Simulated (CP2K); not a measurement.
# SiPH2SCl (SMILES Cl[SiH]1PS1): GFN2-xTB

What is the energy change on altering one bond length of SiPH2SCl at GFN2-xTB? 

The calculation is run with CP2K 2026.2.

4 further runs of the same task are left out: 1 that didn't finish, 3 set aside as unsound or not needed.

### 1 Starting point

SiPH2SCl: 6 atoms, total charge 0, spin state singlet. SMILES: `Cl[SiH]1PS1`. The coordinates come from a GFN2-xTB relaxation.

Bond lengths: Cl1–Si2 2.004 Å, Si2–P3 2.230 Å, Si2–S4 2.147 Å, P3–S4 2.159 Å, Si2–H5 1.447 Å, P3–H6 1.403 Å. Angles: Cl1–Si2–P3 123.4°, Cl1–Si2–S4 117.5°, P3–Si2–S4 59.1°, Si2–P3–S4 58.6°, Si2–S4–P3 62.4°, Cl1–Si2–H5 114.3°, P3–Si2–H5 117.5°, S4–Si2–H5 112.8°, Si2–P3–H6 94.8°, S4–P3–H6 97.1°.

### 2 Energy and gradient at GFN2-xTB

Input file gas.inp:

```
&force_eval
  method Quickstep
  &dft
    charge 0
    multiplicity 1
    &qs
      method XTB
      eps_default 1.0E-10
      &xtb
        gfn_type TBLITE
        &tblite
          method GFN2
        &end tblite
        check_atomic_charges F
      &end xtb
    &end qs
    &poisson
      periodic NONE
      poisson_solver ANALYTIC
    &end poisson
    &scf
      scf_guess ATOMIC
      eps_scf 1.0E-07
      max_scf 150
      added_mos 8
      &diagonalization
        algorithm STANDARD
      &end diagonalization
      &mixing
        method DIRECT_P_MIXING
        alpha 0.4
      &end mixing
      &smear ON
        method FERMI_DIRAC
        electronic_temperature [K] 300
      &end smear
    &end scf
    &print
      &moments
        periodic F
        reference COM
        max_moment 1
      &end moments
      &mo ON
        energies T
        occupation_numbers T
        ndigits 6
        &each
          qs_scf 0
        &end each
        add_last NUMERIC
      &end mo
      &hirshfeld OFF
      &end hirshfeld
    &end print
  &end dft
  &subsys
    &cell
      abc [angstrom] 12.8 12.7 13.8
      periodic NONE
    &end cell
    &coord
      UNIT bohr
      Cl    -3.2919974     1.8413869    -2.0740878
      Si     0.1220763     0.3821404    -1.3291956
      P      1.6358981    -0.0995130     2.5733723
      S      0.2549807    -3.2763694     0.4189901
      H      1.9306387     0.6520311    -3.3626354
      H     -0.6515965     0.5003239     3.7735563
    &end coord
    &topology
      &center_coordinates
      &end center_coordinates
    &end topology
  &end subsys
  &print
    &forces ON
    &end forces
  &end print
&end force_eval

&global
  project gas
  run_type ENERGY_FORCE
  print_level MEDIUM
&end global
```

Launch:

```sh
OMP_NUM_THREADS=1 cp2k.psmp -i gas.inp -o gas.out
```

The log of the run:

```text
CP2K| version string:                                       CP2K version 2026.2
 CP2K| Input file name                                                   gas.inp

 GLOBAL| Basis set file name                                           BASIS_SET
 GLOBAL| Potential file name                                           POTENTIAL
 GLOBAL| Coordinate file name                                      __STD_INPUT__
 GLOBAL| Method name                                                        CP2K
 GLOBAL| Project name                                                        gas
 GLOBAL| Run type                                                   ENERGY_FORCE
 GLOBAL| FFT library                                                       FFTW3
 GLOBAL| Diagonalization library                                       ScaLAPACK
 GLOBAL| Global print level                                               MEDIUM
 GLOBAL| Total number of message passing processes                             1
 GLOBAL| Number of threads for this process                                    1
 GLOBAL| CPU model name                                 Intel(R) Xeon(R) 6975P-C

 CELL| Volume [angstrom^3]:                                          2243.328000
 CELL| Vector a [angstrom]:      12.800     0.000     0.000   |a| =    12.800000
 CELL| Vector b [angstrom]:       0.000    12.700     0.000   |b| =    12.700000
 CELL| Vector c [angstrom]:       0.000     0.000    13.800   |c| =    13.800000
 CELL| Angle (b,c), alpha [degree]:                                    90.000000
 CELL| Angle (a,c), beta  [degree]:                                    90.000000
 CELL| Angle (a,b), gamma [degree]:                                    90.000000
 CELL| Numerically orthorhombic:                                             YES
 CELL| Periodicity                                                          NONE

 GENERATE|  Preliminary Number of Bonds generated:                             0
 GENERATE|  Achieved consistency in connectivity generation.

                  #####   #####        #     #   #     #       #
                 #     # #     #      #    ##### #     #   # #####  ####
                 #     # #           #       #   ###   #       #   #    #
                 #     #  #####     #        #   #  #  #   #   #   ######
                 #   # #       #   #         #   #   # #   #   #   #
                 #    #  #     #  #          #   #  #  # # #   #    #   #
                  #### #  #####  #           #   ###   ##  #   #     ###

                                   GFN2-xTB
                                 Version 0.0

 xTB| Parameter file                                             xTB1_parameters
 xTB| Basis expansion STO-NG                                                   6
 xTB| Basis expansion STO-NG for Hydrogen                                      4
 xTB| Repulsive pair potential accuracy                               0.1000E-09
 xTB| Repulsive enhancement factor                                      0.000000
 xTB| Halogen interaction potential                                            T
 xTB| Halogen interaction potential cutoff radius                         20.000
 xTB| Nonbonded interactions                                                   F
 xTB| vdW potential type:                                              DFTD3(BJ)
 xTB| D3 Dispersion: Parameter                                         dftd3.dat
 xTB| Huckel constants ks kp kd                        1.850     2.250     2.000
 xTB| Huckel constants ksp k2sh                                  2.080     2.850
 xTB| Mataga-Nishimoto exponent                                            2.000
 xTB| Repulsion potential exponent                                         1.500
 xTB| Coordination number scaling kcn(s) kcn(p) kc     0.006    -0.003    -0.005
 xTB| Electronegativity scaling                                           -0.007
 xTB| Halogen potential scaling kxr kx2                          1.300     0.440
 xTB| SCC mixer:                                                       AUTO
 xTB| tblite accuracy:                                                 1.000E+00
 xTB| tblite SCC mixer damping:                                            0.400
 xTB| tblite SCC mixer iterations:                                           250
 xTB| tblite SCC mixer memory:                                               250
 xTB| tblite SCC mixer solver:                                         GVD
 xTB| tblite SCC mixer omega0:                                         1.000E-02
 xTB| tblite SCC mixer min weight:                                     1.000E+00
 xTB| tblite SCC mixer max weight:                                     1.000E+05
 xTB| tblite SCC mixer weight factor:                                  1.000E-02

 ATOMIC KIND INFORMATION

  1. Atomic kind: Cl                                    Number of atoms:       1

     Orbital Basis Set                                                 Cl_STO-4G

       Number of orbital shell sets:                                           3
       Number of orbital shells:                                               3
       Number of primitive Cartesian functions:                               11
       Number of Cartesian basis functions:                                   10
       Number of spherical basis functions:                                    9
       Norm type:                                                              3

     AE Potential information for                                       Chlorine
       Gaussian exponent of the core charge distribution:               2.040608
       Electronic configuration (s p d ...):                       2   5   0   0

[... 132 lines left out ...]
  Step     Update method      Time    Convergence         Total energy    Change
[... 29 lines left out ...]
  *** SCF run converged in    27 steps ***

  Core Hamiltonian energy:                                    -13.18932758912868
  Repulsive potential energy:                                   0.04708966398421
  Electrostatic energy:                                         0.02564940602276
  Self-consistent dispersion energy:                           -0.00591007169981
  Non-self consistent dispersion energy:                        0.00000198632687
  Correction for halogen bonding:                               0.00000000000000
  Electronic entropic energy:                                  -0.00000000000000
  Fermi energy:                                                -0.29909860225870

  Total energy:                                               -13.12249660449466
  Total energy (extrapolated to T->0):                        -13.12249660449466

 MULLIKEN POPULATION ANALYSIS

  # Atom   Element   Kind        Atomic population                    Net charge
       1     Cl         1                 7.158434                     -0.158434
       2     Si         2                 3.493552                      0.506448
       3     P          3                 5.110240                     -0.110240
       4     S          4                 6.288680                     -0.288680
       5     H          5                 1.011369                     -0.011369
       6     H          5                 0.937725                      0.062275
 # Total charge                          24.000000                      0.000000

 TB_DIPOLE| Dipole type                                             non-periodic
 TB_DIPOLE| Ref. Point [Bohr]      12.36162666      12.47647514      12.69905765
 TB_DIPOLE| Moment [a.u.]           0.26691236       0.88233224      -0.47597932
 TB_DIPOLE| Moment [Debye]          0.67842347       2.24266464      -1.20981864
 TB_DIPOLE| Derivative [a.u.]       0.00000000       0.00000000       0.00000000

 MO| EIGENVALUES AND OCCUPATION NUMBERS
 MO|
 MO|  Index      Eigenvalue [a.u.]        Eigenvalue [eV]             Occupation
 MO|      1              -1.088952             -29.631899               2.000000
 MO|      2              -0.768458             -20.910801               2.000000
 MO|      3              -0.687495             -18.707697               2.000000
[... 34 lines of this table left out ...]
 MO|     38               1.068651              29.079474               0.000000
 MO| Sum:                                                              24.000000
 MO| E(Fermi):           -0.299099 a.u.         -8.138887 eV
 MO| Band gap:            0.118359 a.u.          3.220717 eV

 ENERGY| Total FORCE_EVAL ( QS ) energy [hartree]            -13.122496604494659

 FORCES| Atomic forces [hartree/bohr]
 FORCES|   Atom     x               y               z               |f|
 FORCES|      1 -1.55624626E-07 -3.18535199E-05  1.74985497E-05   3.63437779E-05
 FORCES|      2  1.45054467E-04  1.30495327E-04 -1.60163327E-04   2.52432407E-04
 FORCES|      3  1.74299387E-04  1.15449540E-04 -1.76343437E-05   2.09809062E-04
 FORCES|      4 -1.18126821E-04 -7.20450085E-05  6.38766564E-05   1.52396379E-04
 FORCES|      5 -8.49238618E-05 -2.80762405E-05  7.99242168E-05   1.19950898E-04
 FORCES|      6 -1.16147546E-04 -1.13970098E-04  1.64982482E-05   1.63559249E-04
 FORCES| Sum     9.63042580E-17  1.07688381E-16  9.30380989E-17
 FORCES| Total atomic force                                       1.71835344E-16

 MEMORY| Estimated peak process memory [MiB]                                 189

 -------------------------------------------------------------------------------
 ----                             MULTIGRID INFO                            ----
 -------------------------------------------------------------------------------
 total grid count     :          2256              cutoff [a.u.]            1.00

 -------------------------------------------------------------------------------
 -                                                                             -
 -                                T I M I N G                                  -
 -                                                                             -
 -------------------------------------------------------------------------------
 SUBROUTINE                       CALLS  ASD         SELF TIME        TOTAL TIME
                                MAXIMUM       AVERAGE  MAXIMUM  AVERAGE  MAXIMUM
 CP2K                                 1  1.0    0.004    0.004    0.058    0.058
 qs_forces                            1  2.0    0.000    0.000    0.050    0.050
 qs_energies                          1  3.0    0.000    0.000    0.047    0.047
 scf_env_do_scf                       1  4.0    0.000    0.000    0.042    0.042
 scf_env_do_scf_inner_loop           27  5.0    0.004    0.004    0.042    0.042
 qs_scf_new_mos                      27  6.0    0.000    0.000    0.032    0.032
 cp_dbcsr_plus_fm_fm_t               29  7.9    0.000    0.000    0.015    0.015
 calculate_dm_sparse                 28  7.0    0.000    0.000    0.015    0.015
 dbcsr_multiply_generic              29  8.9    0.001    0.001    0.011    0.011
 eigensolver                         28  7.0    0.001    0.001    0.008    0.008
 copy_dbcsr_to_fm                    55  7.4    0.000    0.000    0.007    0.007
 dbcsr_complete_redistribute        113  9.2    0.003    0.003    0.006    0.006
 make_m2s                            58  9.9    0.000    0.000    0.006    0.006
 cp_fm_syevd                         28  8.0    0.000    0.000    0.006    0.006
 rebuild_ks_matrix                   28  6.9    0.000    0.000    0.006    0.006
 -------------------------------------------------------------------------------

 -------------------------------------------------------------------------------
```

Run time: 0.95 s. Hardware: 1 thread of Intel Xeon 6975P-C (Granite Rapids), shared host; peak memory 0.19 GiB.

(Continued in part 2 of 2.)
